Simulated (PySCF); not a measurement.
# NEVPT2(3,3)/STO-3G run of InHF (SMILES [F][InH])

What is the energy change on altering one bond length of InHF at NEVPT2(3,3)/STO-3G? The job is set up through a Python script.

The results are computed with PySCF 2.14.0.

16 further runs of the same task are left out: 6 that didn't finish, 10 set aside as unsound or not needed.

**1. The system as given**

InHF: 3 atoms, total charge 0, spin state doublet. As SMILES, `[F][InH]`. Geometry: relaxed at PBE0-D4/def2-TZVP.

Bond lengths: F1–In2 1.970 Å, In2–H3 1.779 Å. Angles: F1–In2–H3 113.8°.

**2. A single-point energy at NEVPT2(3,3)/STO-3G**

File run.py:

```python
import numpy
from pyscf import gto, scf, mp, mcscf, mrpt

mol = gto.Mole()
mol.atom = '''
F      2.056778     1.869884     1.312037
In    -0.987382     0.671042    -0.462605
H     -1.090183    -2.663380    -0.874565
'''
mol.spin = 1
mol.basis = 'sto-3g'
mol.charge = 0
mol.verbose = 3
mol.max_memory = 1860
mol.unit = 'bohr'
mol.build()

mf = mol.ROHF()
mf.conv_tol = 1e-10
mf.kernel()
if not mf.converged:
    mf = mf.newton().run(mf.mo_coeff, mf.mo_occ)

pt = mp.MP2(scf.addons.convert_to_uhf(mf)).run()
noons, natorbs = mcscf.addons.make_natural_orbitals(pt)
print('natural occupations', numpy.round(noons[:40], 4))
cas = mcscf.CASSCF(mf, 3, 3)
cas.fix_spin_(ss=0.75)
cas.natorb = True
cas.kernel(natorbs)
e_pt2 = mrpt.NEVPT(cas).kernel()
energy = cas.e_tot + e_pt2
print('E = %.10f Eh' % energy)
```

Run with:

```
OMP_NUM_THREADS=1 python run.py
```

Output:

```text
converged SCF energy = -5781.43454488428
E(UMP2) = -5781.47763175582  E_corr = -0.0430868715380263
E(SCS-UMP2) = -5781.48044929622  E_corr = -0.0459044119402996
natural occupations [2.     2.     2.     2.     2.     2.     2.     2.     2.     2.
 2.     2.     2.     2.     2.     2.     2.     2.     1.9999 1.9999
 1.9999 1.9999 1.9997 1.9996 1.9995 1.9958 1.9895 1.987  1.9759 1.0032
 0.0238 0.0135 0.0129]
CASSCF energy = -5781.45396804925
CASCI E = -5781.45396804925  E(CI) = -2.16806170166365  S^2 = 0.7500000
Sr    (-1)',   E = -0.00016259664086
Si    (+1)',   E = -0.00203455215273
Sijrs (0)  ,   E = -0.00912965006030
Sijr  (+1) ,   E = -0.00274730392641
Srsi  (-1) ,   E = -0.00197763779245
Srs   (-2) ,   E = -0.00049810054499
Sij   (+2) ,   E = -0.00089092265445
Sir   (0)' ,   E = -0.01010287261679
Nevpt2 Energy = -0.027543636388979
E = -5781.4815116856 Eh
```

Wall time 1.7 s (1 thread of Arm Neoverse N1, shared host); peak memory 0.12 GiB.

**3. The distorted shape, same level**

File start.xyz:

```xyz
3
FHIn
F      1.410552     1.116369     0.882104
In    -0.522500     0.355100    -0.244800
H     -0.576900    -1.409400    -0.462800
```

File run.py:

```python
import numpy
from pyscf import gto, scf, mp, mcscf, mrpt

mol = gto.M(
    atom='start.xyz',
    spin=1,
    basis='sto-3g',
    charge=0,
    verbose=3,
    max_memory=1860,
)

calc0 = mol.ROHF()
calc0.conv_tol = 1e-10
calc0.kernel()
if not calc0.converged:
    calc0 = calc0.newton().run(calc0.mo_coeff, calc0.mo_occ)

pt = mp.MP2(scf.addons.convert_to_uhf(calc0)).run()
noons, natorbs = mcscf.addons.make_natural_orbitals(pt)
print('natural occupations', numpy.round(noons[:40], 4))
cas = mcscf.CASSCF(calc0, 3, 3)
cas.fix_spin_(ss=0.75)
cas.natorb = True
cas.kernel(natorbs)
e_pt2 = mrpt.NEVPT(cas).kernel()
e_final = cas.e_tot + e_pt2
print('E(%s) = %.9f' % ('NEVPT2', e_final))
```

Run with:

```
OMP_NUM_THREADS=1 python run.py
```

Output:

```text
converged SCF energy = -5781.37339904116
E(UMP2) = -5781.42114575838  E_corr = -0.0477467172253879
E(SCS-UMP2) = -5781.42787127947  E_corr = -0.0544722383092308
natural occupations [2.     2.     2.     2.     2.     2.     2.     2.     2.     2.
 2.     2.     2.     2.     2.     2.     2.     2.     1.9999 1.9999
 1.9999 1.9999 1.9999 1.9995 1.9992 1.9978 1.9953 1.9863 1.9544 1.004
 0.043  0.0125 0.0085]
CASSCF energy = -5781.42043658157
CASCI E = -5781.42043658157  E(CI) = -1.87046405660385  S^2 = 0.7500000
Sr    (-1)',   E = -0.00030827601867
Si    (+1)',   E = -0.00102612505863
Sijrs (0)  ,   E = -0.00820194062111
Sijr  (+1) ,   E = -0.00173947486604
Srsi  (-1) ,   E = -0.00222711244809
Srs   (-2) ,   E = -0.00113712636816
Sij   (+2) ,   E = -0.00083061198212
Sir   (0)' ,   E = -0.00294908487979
Nevpt2 Energy = -0.018419752242615
E(NEVPT2) = -5781.438856334
```

Run time: 1.5 s. Hardware: 1 thread of Arm Neoverse N1, shared host; peak memory 0.12 GiB.

**4. Outcome**

Level: NEVPT2(3,3)/STO-3G.

| quantity | value |
| --- | --- |
| first shape: total energy | -5781.48151 Eh |
| first shape: dipole moment (Hartree–Fock density) | 2.13 D |
| distorted shape: total energy | -5781.43886 Eh |
| distorted shape: dipole moment (Hartree–Fock density) | 2.81 D |
| energy change with the F1–In2 bond stretched from 1.970 to 2.364 Å | 1.161 eV |

**Reading.** With the F1–In2 bond stretched from 1.970 to 2.364 Å the energy rises by 1.16 eV (112 kJ/mol). The first shape isn't relaxed at this level, so the change isn't measured from a minimum. The minimal basis adds a large error of its own. Relativity is left out (first shape) although the molecule holds a heavy atom. Relativity is left out (distorted shape) although the molecule holds a heavy atom.
